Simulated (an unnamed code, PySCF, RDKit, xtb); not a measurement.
# Si2NH5F2: a search for the lowest isomer, part 4 of 4

Task: start from the formula Si2NH5F2, draw up candidate structures, narrow them down in stages, and characterise the one that lies lowest at 298.15 K.

xtb, the unnamed code and PySCF; isolated molecules. Earlier steps stand in the parts before.

**15. Electronic excitations (TD-CAM-B3LYP/def2-SVPD)**

An in-house driver calls PySCF's response routines at TD-CAM-B3LYP/def2-SVPD; it has no typed input.

Log:

```text
coarse grid: 9584 points
cycle   1  E = -835.9859021358  dE =  1.916e-01  |g| = 7.457e-01  |ddm| = 3.771e+00
cycle   2  E = -835.9502551785  dE =  3.565e-02  |g| = 9.303e-01  |ddm| = 1.525e+00
cycle   3  E = -836.0900473397  dE = -1.398e-01  |g| = 4.686e-02  |ddm| = 6.493e-01
cycle   4  E = -836.0903827973  dE = -3.355e-04  |g| = 2.433e-02  |ddm| = 9.425e-02
cycle   5  E = -836.0904895223  dE = -1.067e-04  |g| = 9.136e-03  |ddm| = 2.980e-02
cycle   6  E = -836.0905079967  dE = -1.847e-05  |g| = 5.347e-04  |ddm| = 1.194e-02
cycle   7  E = -836.0905081008  dE = -1.041e-07  |g| = 1.774e-04  |ddm| = 1.571e-03
final grid: 84912 points
cycle   8  E = -836.1903766911  dE = -6.651e-06  |g| = 2.392e-03  |ddm| = 2.053e-02
cycle   9  E = -836.1903760091  dE =  6.820e-07  |g| = 3.108e-03  |ddm| = 4.308e-03
cycle  10  E = -836.1903777782  dE = -1.769e-06  |g| = 7.588e-05  |ddm| = 2.171e-03
cycle  11  E = -836.1903777802  dE = -1.973e-09  |g| = 3.273e-05  |ddm| = 2.413e-04
cycle  12  E = -836.1903777804  dE = -2.442e-10  |g| = 1.363e-05  |ddm| = 6.596e-05
converged SCF energy = -836.1903777804

Static polarisability (au): isotropic 58.172, principal 52.962 54.259 67.294

Singlet excitations
state   eV       nm        f      main configurations
  1   6.9015    179.6   0.00674   H->L 0.94
  2   7.9422    156.1   0.01872   H->L+1 0.80
  3   8.1349    152.4   0.00088   H->L+3 0.71, H->L+2 0.10
  4   8.3977    147.6   0.02080   H->L+2 0.47, H->L+5 0.38
  5   8.4580    146.6   0.17329   H->L+4 0.79, H->L+6 0.12
  6   8.6800    142.8   0.01935   H-1->L 0.79, H-1->L+1 0.08
  7   8.8309    140.4   0.03248   H->L+5 0.31, H->L+2 0.26, H->L+8 0.11
  8   8.8710    139.8   0.00267   H->L+6 0.82, H->L+4 0.11

Triplet excitations (Tamm-Dancoff, eV): 6.5296 7.6545 7.8817
```

The roots found:

```
excited state  energy (eV)  strength
            1        6.902    0.0067
            2        7.942    0.0187
            3        8.135    0.0009
            4        8.398    0.0208
            5        8.458    0.1733
            6        8.680    0.0193
            7        8.831    0.0325
            8        8.871    0.0027
```

**16. NMR shieldings (GIAO PBE0/pcSseg-1)**

An in-house driver calls PySCF's response routines at GIAO PBE0/pcSseg-1; it has no typed input.

Log:

```text
coarse grid: 9584 points
cycle   1  E = -835.9222506352  dE =  2.361e-01  |g| = 7.847e-01  |ddm| = 2.846e+00
cycle   2  E = -835.8257839745  dE =  9.647e-02  |g| = 1.134e+00  |ddm| = 1.161e+00
cycle   3  E = -836.0243921049  dE = -1.986e-01  |g| = 3.895e-02  |ddm| = 6.895e-01
cycle   4  E = -836.0245482618  dE = -1.562e-04  |g| = 2.233e-02  |ddm| = 3.740e-02
cycle   5  E = -836.0246233803  dE = -7.512e-05  |g| = 8.295e-03  |ddm| = 1.795e-02
cycle   6  E = -836.0246381386  dE = -1.476e-05  |g| = 5.625e-04  |ddm| = 6.371e-03
cycle   7  E = -836.0246382070  dE = -6.835e-08  |g| = 1.678e-04  |ddm| = 7.972e-04
final grid: 84912 points
cycle   8  E = -836.0605590140  dE = -1.487e-05  |g| = 4.567e-03  |ddm| = 9.589e-03
cycle   9  E = -836.0605538942  dE =  5.120e-06  |g| = 6.709e-03  |ddm| = 6.841e-03
cycle  10  E = -836.0605631748  dE = -9.281e-06  |g| = 3.463e-04  |ddm| = 4.226e-03
cycle  11  E = -836.0605631859  dE = -1.114e-08  |g| = 1.886e-04  |ddm| = 2.711e-04
cycle  12  E = -836.0605631909  dE = -4.977e-09  |g| = 2.188e-05  |ddm| = 1.041e-04
cycle  13  E = -836.0605631909  dE = -6.298e-11  |g| = 3.136e-06  |ddm| = 1.801e-05
converged SCF energy = -836.0605631909

GIAO shielding tensors (ppm)
atom      isotropic    diamagn.    paramagn.     s11        s22        s33       span
  0 F      317.434     467.670    -150.237    254.554    314.124    383.622    129.069
  1 F      318.751     468.034    -149.283    255.873    316.304    384.077    128.204
  2 N      236.241     326.289     -90.048    210.436    226.254    272.033     61.598
  3 Si     392.983     876.950    -483.967    363.084    393.551    422.314     59.230
  4 Si     407.614     879.335    -471.722    361.277    400.672    460.891     99.614
  5 H       26.769      27.834      -1.066     23.180     23.854     33.272     10.091
  6 H       30.728      33.908      -3.180     23.292     27.509     41.383     18.091
  7 H       26.458      29.023      -2.565     22.915     25.982     30.476      7.562
  8 H       26.629      28.939      -2.310     22.992     24.803     32.091      9.099
  9 H       26.630      28.829      -2.199     22.999     24.807     32.083      9.084
```

Isotropic shieldings, averaged over atoms that the bond graph makes equivalent (absolute, not shifts):

```
      atoms  shielding (ppm)
     F1, F2            318.1
         N3            236.2
        Si4            393.0
        Si5            407.6
         H6            26.77
         H7            30.73
H8, H9, H10            26.57
```

**17. The cation at the same geometry (PBE0/def2-TZVPD)**

The input, input.yaml:

```yaml
crystal:
  periodic: [false, false, false]
  atoms:
    - {symbol: F, position_ang: [-1.088373, 3.139159, 0.006782]}
    - {symbol: F, position_ang: [-2.145938, 1.662791, -1.781417]}
    - {symbol: "N", position_ang: [-0.458640, 0.470721, 0.014646]}
    - {symbol: Si, position_ang: [-1.668378, 1.648844, -0.236101]}
    - {symbol: Si, position_ang: [1.083833, 0.314673, -0.812604]}
    - {symbol: H, position_ang: [-2.825861, 1.416157, 0.644593]}
    - {symbol: H, position_ang: [-0.669184, -0.218834, 0.733277]}
    - {symbol: H, position_ang: [1.155102, 1.433654, -1.788377]}
    - {symbol: H, position_ang: [1.181918, -0.991118, -1.526197]}
    - {symbol: H, position_ang: [2.219343, 0.403771, 0.149929]}
basis:
  gaussian:
    orbitals: def2-TZVPD
total_charge: 1
magnetization:
  spin_polarized: true
  initial_magnetization: 1
hamiltonian:
  xc: {name: PBE0}
```

On the command line:

```console
$ dft run input.yaml --threads 2 --pin off --max-ram 4350MiB --events-out events.jsonl --progress --plain --runs-dir runs
```

Log, cut to the lines that bear on the results:

```text
Warning: RAYON_NUM_THREADS=2 ignored (pool sized by the plan → 2); use --threads N
[... 2 set-up lines as earlier in the session ...]
[...]
1420 factors; their error is unknown
[...]
mean field -22745.21581201 eV, -835.8712638303 hartree, gradient 2.1e-5 eV, S^2 0.758950; 0 other end points of the search recorded, 0 dependent functions left out
reference -22745.21585581 eV, -835.8712654400 hartree; 29, 28 occupied and 219, 220 virtual orbitals, 1420 factors
Total energy: -22745.21585581 eV, -835.8712654400 hartree
```

Run time: 7.5 s. Hardware: 2 threads of Intel Xeon 6975P-C (Granite Rapids), shared host; peak memory 0.91 GiB.

Difference from the parent: 10.39 eV.

**18. The anion at the same geometry (PBE0/def2-TZVPD)**

Changes to input.yaml since step 17:

```diff
@@ -5,3 +5,3 @@
     - {symbol: F, position_ang: [-2.145938, 1.662791, -1.781417]}
-    - {symbol: "N", position_ang: [-0.458640, 0.470721, 0.014646]}
+    - {symbol: N, position_ang: [-0.458640, 0.470721, 0.014646]}
     - {symbol: Si, position_ang: [-1.668378, 1.648844, -0.236101]}
@@ -14,9 +14,6 @@
 basis:
-  gaussian:
-    orbitals: def2-TZVPD
-total_charge: 1
-magnetization:
-  spin_polarized: true
-  initial_magnetization: 1
-hamiltonian:
-  xc: {name: PBE0}
+  gaussian: {orbitals: def2-TZVPD}
+total_charge: -1
+magnetization: {spin_polarized: true, initial_magnetization: 1}
+hamiltonian: {xc: pbe0}
+scf: {lower_state_search: "off"}
```

On the command line:

```console
$ dft run input.yaml --threads 2 --pin off --max-ram 4350MiB --events-out events.jsonl --progress --plain --runs-dir runs
```

Log, cut to the lines that bear on the results:

```text
Warning: RAYON_NUM_THREADS=2 ignored (pool sized by the plan → 2); use --threads N
[... 2 set-up lines as earlier in the session ...]
[...]
1420 factors; their error is unknown
[...]
mean field -22754.69936942 eV, -836.2197781369 hartree, gradient 5.4e-6 eV, S^2 0.750624; 0 other end points of the search recorded, 0 dependent functions left out
reference -22754.69941366 eV, -836.2197797629 hartree; 30, 29 occupied and 218, 219 virtual orbitals, 1420 factors
Total energy: -22754.69941366 eV, -836.2197797629 hartree
Checks for a lower state left out: stability, starts, cluster_reference, orbital_swaps, neighbouring_geometries, increment
```

Run time: 7.8 s. Hardware: 2 threads of Intel Xeon 6975P-C (Granite Rapids), shared host; peak memory 0.84 GiB.

Parent less the species with the added electron: -0.90 eV. The extra electron isn't bound at this geometry, so the number measures the basis, not the molecule.

**19. The triplet at the same geometry (PBE0/def2-TZVPD)**

Changes to input.yaml since step 18:

```diff
@@ -5,3 +5,3 @@
     - {symbol: F, position_ang: [-2.145938, 1.662791, -1.781417]}
-    - {symbol: N, position_ang: [-0.458640, 0.470721, 0.014646]}
+    - {symbol: "N", position_ang: [-0.458640, 0.470721, 0.014646]}
     - {symbol: Si, position_ang: [-1.668378, 1.648844, -0.236101]}
@@ -15,5 +15,3 @@
   gaussian: {orbitals: def2-TZVPD}
-total_charge: -1
-magnetization: {spin_polarized: true, initial_magnetization: 1}
+magnetization: {spin_polarized: true, initial_magnetization: 2}
 hamiltonian: {xc: pbe0}
-scf: {lower_state_search: "off"}
```

On the command line:

```console
$ dft run input.yaml --threads 2 --pin off --max-ram 4350MiB --events-out events.jsonl --progress --plain --runs-dir runs
```

Log, cut to the lines that bear on the results:

```text
Warning: RAYON_NUM_THREADS=2 ignored (pool sized by the plan → 2); use --threads N
[... 2 set-up lines as earlier in the session ...]
[...]
1420 factors; their error is unknown
[...]
mean field -22749.40033504 eV, -836.0250422153 hartree, gradient 3.8e-5 eV, S^2 2.007284; 2 other end points of the search recorded, 0 dependent functions left out
reference -22749.40038976 eV, -836.0250442262 hartree; 30, 28 occupied and 218, 220 virtual orbitals, 1420 factors
Total energy: -22749.40038976 eV, -836.0250442262 hartree
```

Wall time 9.3 s (2 threads of Intel Xeon 6975P-C (Granite Rapids), shared host); peak memory 0.92 GiB.

It lies 6.20 eV above the singlet.

**20. Results**

This closing draws on all 4 parts.

```
                                                        quantity                                                                     value
                                          lowest structure found                                             F[SiH](F)N[SiH3], singlet, Cs
                                                   next finalist                       F[SiH](F)N[SiH3], singlet, 0.4 kcal/mol higher in G
                       share at equilibrium, among the finalists                                                                    65.6 %
                                                          funnel  32 starts, 29 minima at GFN2-xTB, 12 screening runs, 5 relaxed, 4 ranked
harmonic wavenumbers, lowest and highest (B3LYP-D3(BJ)/def2-SVP)                                                          10 and 3582 cm⁻¹
                             rotational constants, same geometry                                             0.1694, 0.06033, 0.05452 cm⁻¹
                                 dipole moment (PBE0/def2-TZVPD)                                                                    2.67 D
                                   HOMO energy (PBE0/def2-TZVPD)                                                                  -8.32 eV
                                   LUMO energy (PBE0/def2-TZVPD)                                                                  -0.29 eV
                                 HOMO–LUMO gap (PBE0/def2-TZVPD)                                                                   8.03 eV
                      lowest excitation (TD-CAM-B3LYP/def2-SVPD)                                                       6.90 eV (f = 0.007)
                    strongest of the states computed, same level                                                       8.46 eV (f = 0.173)
             lowest triplet excitation, same level, Tamm-Dancoff                                                                   6.53 eV
                                      vertical ionisation energy                                                                  10.39 eV
                                      vertical electron affinity                        -0.90 eV (unbound: the value depends on the basis)
                                   vertical triplet less singlet                                                                  +6.20 eV
```

**Reading.** `F[SiH](F)N[SiH3]` comes out lowest. The next finalist is drawn with the same bonds. At 0.4 kcal/mol the two aren't resolved. With modes this soft, harmonic terms can't settle so small a difference. HF/STO-3G, r2SCAN-D4/def2-SVP, B3LYP-D3(BJ)/def2-SVP, HF/def2-SVP and MP2/def2-SVP already put its bonding pattern lowest among the structures in one piece; GFN2-xTB favours the singlet F[SiH2]N[SiH2]F. 5 minima inside the window were never screened. Lowest found is not proven lowest: the search is finite, and each finalist counts with one conformer. Patterns outside the rules of the enumeration were met only by chance.
